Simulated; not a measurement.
# Molecular dynamics of Fe

Input:

```yaml
accuracy: low
crystal:
  lattice:
    - [6.013738, 0.0, 0.0]
    - [0.0, 6.013738, 0.0]
    - [0.0, 0.0, 6.013738]
  atoms:
    - { symbol: Fe, position: [0.00364324, 0.02770918, 0.10518092] }
    - { symbol: Fe, position: [0.46405729, 0.08231447, -0.02935778] }
    - { symbol: Fe, position: [0.02333542, 0.47878003, 0.04168442] }
    - { symbol: Fe, position: [-0.00364655, -0.02624242, 0.46439753] }
    - { symbol: Fe, position: [0.31999816, 0.26182762, 0.29309517] }
    - { symbol: Fe, position: [0.5730938, 0.52183463, 0.00443953] }
    - { symbol: Fe, position: [0.53015249, -0.10810885, 0.56632072] }
    - { symbol: Fe, position: [0.74566676, 0.23048376, 0.30978566] }
    - { symbol: Fe, position: [-0.00505212, 0.50649036, 0.47356931] }
    - { symbol: Fe, position: [0.32096173, 0.79041143, 0.25029458] }
    - { symbol: Fe, position: [0.1565786, 0.29987391, 0.76598386] }
    - { symbol: Fe, position: [0.44466456, 0.51259849, 0.54138614] }
    - { symbol: Fe, position: [0.69836861, 0.75109419, 0.23746142] }
    - { symbol: Fe, position: [0.76932508, 0.20237172, 0.73467954] }
    - { symbol: Fe, position: [0.19103875, 0.7328628, 0.79728944] }
    - { symbol: Fe, position: [0.8301792, 0.75552295, 0.74196906] }
basis:
  ecutwfc: 420.0
kpoints:
  mp_grid: { grid: [2, 2, 2] }
hamiltonian:
  xc: pbe
scf:
  occupations: { method: fermi_dirac, width: 0.17 }
  lower_state_search: "off"
md:
  timestep: 4.5
  n_steps: 80
  ensemble: nvt_langevin
  temperature: 1600.0
  initial_velocities: maxwell_boltzmann
  seed: 3333
  friction: 0.02
  temperature_schedule:
    - { n_steps: 60, end_temperature: 300.0 }
    - { n_steps: 20, end_temperature: 300.0 }
```

Launched with:

```bash
$ dft run input.yaml --threads 2 --pin off --max-ram 5120MiB --backend cpu --events-out ev --progress --plain --runs-dir out
```

It goes on from the last frame of an earlier run, with new velocities.

Output, in part (one step line in 3):

```
md step     0: t =     0.00 fs  T =  1500.0 K (target 1600.0 K)  F+E_penalty+E_count = -71675.22533770 eV  E_kin = 3.102240 eV  (11 SCF iters)
md step     3: t =    13.50 fs  T =  1775.7 K (target 1545.8 K)  F+E_penalty+E_count = -71675.14328144 eV  E_kin = 3.672457 eV  (11 SCF iters)
md step     6: t =    27.00 fs  T =  1991.2 K (target 1480.8 K)  F+E_penalty+E_count = -71675.12658945 eV  E_kin = 4.118090 eV  (9 SCF iters)
md step     9: t =    40.50 fs  T =  2151.0 K (target 1415.8 K)  F+E_penalty+E_count = -71675.49593869 eV  E_kin = 4.448574 eV  (10 SCF iters)
md step    12: t =    54.00 fs  T =  2120.7 K (target 1350.8 K)  F+E_penalty+E_count = -71675.39325641 eV  E_kin = 4.386018 eV  (10 SCF iters)
md step    15: t =    67.50 fs  T =  1936.6 K (target 1285.8 K)  F+E_penalty+E_count = -71675.37573447 eV  E_kin = 4.005141 eV  (10 SCF iters)
md step    18: t =    81.00 fs  T =  1347.5 K (target 1220.8 K)  F+E_penalty+E_count = -71675.33552614 eV  E_kin = 2.786825 eV  (9 SCF iters)
md step    21: t =    94.50 fs  T =  1199.5 K (target 1155.8 K)  F+E_penalty+E_count = -71675.06365608 eV  E_kin = 2.480737 eV  (10 SCF iters)
md step    24: t =   108.00 fs  T =  1223.1 K (target 1090.8 K)  F+E_penalty+E_count = -71674.91396869 eV  E_kin = 2.529487 eV  (10 SCF iters)
md step    27: t =   121.50 fs  T =  1146.3 K (target 1025.8 K)  F+E_penalty+E_count = -71674.76042816 eV  E_kin = 2.370777 eV  (10 SCF iters)
md step    30: t =   135.00 fs  T =   774.4 K (target 960.8 K)  F+E_penalty+E_count = -71674.70609644 eV  E_kin = 1.601506 eV  (10 SCF iters)
md step    33: t =   148.50 fs  T =   943.3 K (target 895.8 K)  F+E_penalty+E_count = -71675.14906144 eV  E_kin = 1.950965 eV  (9 SCF iters)
md step    36: t =   162.00 fs  T =   960.9 K (target 830.8 K)  F+E_penalty+E_count = -71675.67245461 eV  E_kin = 1.987284 eV  (9 SCF iters)
md step    39: t =   175.50 fs  T =   695.9 K (target 765.8 K)  F+E_penalty+E_count = -71675.77553749 eV  E_kin = 1.439160 eV  (10 SCF iters)
md step    42: t =   189.00 fs  T =   474.0 K (target 700.8 K)  F+E_penalty+E_count = -71675.71185392 eV  E_kin = 0.980257 eV  (9 SCF iters)
md step    45: t =   202.50 fs  T =   566.5 K (target 635.8 K)  F+E_penalty+E_count = -71675.86214978 eV  E_kin = 1.171578 eV  (9 SCF iters)
md step    48: t =   216.00 fs  T =   370.5 K (target 570.8 K)  F+E_penalty+E_count = -71675.99551271 eV  E_kin = 0.766277 eV  (9 SCF iters)
md step    51: t =   229.50 fs  T =   424.7 K (target 505.8 K)  F+E_penalty+E_count = -71676.10431883 eV  E_kin = 0.878245 eV  (8 SCF iters)
md step    54: t =   243.00 fs  T =   479.5 K (target 440.8 K)  F+E_penalty+E_count = -71676.32141115 eV  E_kin = 0.991731 eV  (9 SCF iters)
md step    57: t =   256.50 fs  T =   365.5 K (target 375.8 K)  F+E_penalty+E_count = -71676.50525026 eV  E_kin = 0.755905 eV  (9 SCF iters)
md step    60: t =   270.00 fs  T =   495.0 K (target 310.8 K)  F+E_penalty+E_count = -71676.69733536 eV  E_kin = 1.023738 eV  (10 SCF iters)
md step    63: t =   283.50 fs  T =   402.0 K (target 300.0 K)  F+E_penalty+E_count = -71676.85075487 eV  E_kin = 0.831483 eV  (8 SCF iters)
md step    66: t =   297.00 fs  T =   383.2 K (target 300.0 K)  F+E_penalty+E_count = -71676.95349954 eV  E_kin = 0.792495 eV  (8 SCF iters)
md step    69: t =   310.50 fs  T =   314.6 K (target 300.0 K)  F+E_penalty+E_count = -71676.98413065 eV  E_kin = 0.650651 eV  (8 SCF iters)
md step    72: t =   324.00 fs  T =   253.5 K (target 300.0 K)  F+E_penalty+E_count = -71676.91993976 eV  E_kin = 0.524294 eV  (8 SCF iters)
md step    75: t =   337.50 fs  T =   276.4 K (target 300.0 K)  F+E_penalty+E_count = -71676.83189931 eV  E_kin = 0.571656 eV  (8 SCF iters)
md step    78: t =   351.00 fs  T =   295.3 K (target 300.0 K)  F+E_penalty+E_count = -71676.79487166 eV  E_kin = 0.610766 eV  (8 SCF iters)
md step    80: t =   360.00 fs  T =   251.7 K (target 300.0 K)  F+E_penalty+E_count = -71676.78409863 eV  E_kin = 0.520652 eV  (10 SCF iters)
```

All steps were run. The schedule's set-point averaged 411 K over the second half and the system 392 K. A run of 0.36 ps of so small a system gives no equilibrium averages. Spin polarisation was left off. Limits of this set-up: coarse k mesh, magnetic elements without spin, low accuracy level.

Mean squared displacements from the first frame to the last, about the centre of mass: Fe 0.34 Å².

Last frame:

```xyz
16
Lattice="6.0137 0.0000 0.0000 0.0000 6.0137 0.0000 0.0000 0.0000 6.0137" Properties=species:S:1:pos:R:3
Fe -0.113 0.407 0.219
Fe 3.016 -0.278 0.040
Fe -0.166 2.817 0.310
Fe 0.415 0.398 3.181
Fe 1.936 1.653 1.334
Fe 3.387 3.361 0.098
Fe 2.872 0.017 3.444
Fe 4.245 1.233 1.900
Fe -0.071 3.010 2.942
Fe 1.277 4.432 1.459
Fe 1.884 1.592 4.874
Fe 3.192 3.566 3.325
Fe 4.777 4.683 1.793
Fe 4.431 1.559 4.647
Fe 1.303 4.122 4.917
Fe 4.863 4.952 4.393
```

The run took 25 min on 2 CPU threads of a shared host.
